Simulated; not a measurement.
**MoPd: a trial structure relaxed**

Aim: relax MoPd from this start, cinnabar type (P3_221, No. 154), and see where it ends.

Computed with an electronic-structure code (DFT PBE, scalar-relativistic, plane waves, PAW, unless a step's input says otherwise).

### 1 The system as given

The structure is trigonal, space group P3_221 (No. 154). The conventional cell has a = 3.614 Å, b = 3.614 Å, c = 8.280 Å, α = 90.00°, β = 90.00°, γ = 120.00°. Around Mo (site symmetry 2) lie 2 Pd at 2.06 Å. Pd (site symmetry 2) is surrounded by 2 Mo at 2.06 Å.

Structure file:

```cif
data_structure
_symmetry_space_group_name_H-M 'P3_221'
_symmetry_Int_Tables_number 154
_cell_length_a 3.6144
_cell_length_b 3.6144
_cell_length_c 8.2804
_cell_angle_alpha 90.000
_cell_angle_beta 90.000
_cell_angle_gamma 120.000
_cell_volume 93.68
loop_
_atom_site_label
_atom_site_type_symbol
_atom_site_symmetry_multiplicity
_atom_site_Wyckoff_symbol
_atom_site_fract_x
_atom_site_fract_y
_atom_site_fract_z
_atom_site_occupancy
Mo1 Mo 3 a 0.71980 0.00000 0.66667 1
Pd1 Pd 3 b 0.48890 0.00000 0.16667 1
```

(A quick probe on a coarse mesh, which set the mesh and smearing, is not shown.)

### 3 Coarse relaxation

input.yaml reads:

```yaml
crystal:
  lattice:
    - [3.6144037933, 0.0, 0.0]
    - [-1.8072018967, 3.1301655046, 0.0]
    - [0.0, 0.0, 8.2804249855]
  atoms:
    - { symbol: Mo, position: [0.7198, 0.0, 0.6666666667] }
    - { symbol: Mo, position: [0.0, 0.7198, 0.3333333333] }
    - { symbol: Mo, position: [0.2802, 0.2802, 0.0] }
    - { symbol: Pd, position: [0.4889, 0.0, 0.1666666667] }
    - { symbol: Pd, position: [0.0, 0.4889, 0.8333333333] }
    - { symbol: Pd, position: [0.5111, 0.5111, 0.5] }
basis:
  ecutwfc: 420
kpoints:
  mp_grid: { grid: [6, 6, 2] }
hamiltonian:
  xc: pbe
scf:
  occupations: { method: gaussian, width: 0.1 }
  lower_state_search: "off"
output:
  forces: true
  stress: true
  eigenvalues: true
relax:
  adjacent_minimum: "off"
  f_tol: 0.04
  max_steps: 70
  cell: { stress_tol: 0.4 }
```

The run is started by

```console
> dft run input.yaml --threads 1 --pin off --max-ram 2560MiB --backend cpu --events-out ev --progress --plain --runs-dir out
```

Further runs follow: coarse relaxation; full relaxation.

What does the calculation give?

The runs gave:

Formation energies count from the elements, computed with the same settings in runs not shown here.

```
                          quantity                                                                      value
                              cell  a = 3.159 Å, b = 3.159 Å, c = 3.159 Å, α = 90.00°, β = 90.00°, γ = 90.00°
                       space group                                                            Pm-3m (No. 221)
                            volume                                                              15.76 Å³/atom
                   gap on the mesh                                                               none (metal)
formation energy from the elements                                                             +0.468 eV/atom
```

The structure ended in another space group than at the start: P3_221 to Pm-3m. The formation energy of +0.47 eV/atom is positive, so the elements lie lower than this structure; another structure of the compound can lie lower.

Wall-clock times: PBE single point (6 atoms), 9.8 s; PBE cell relaxation (3 runs, 2 to 6 atoms), 3.4 s to 3.3 min each. They ran on one thread of Arm Neoverse N1. Each time covers all that its run computed. The hosts were shared, so the times are rough. The program was a development build.
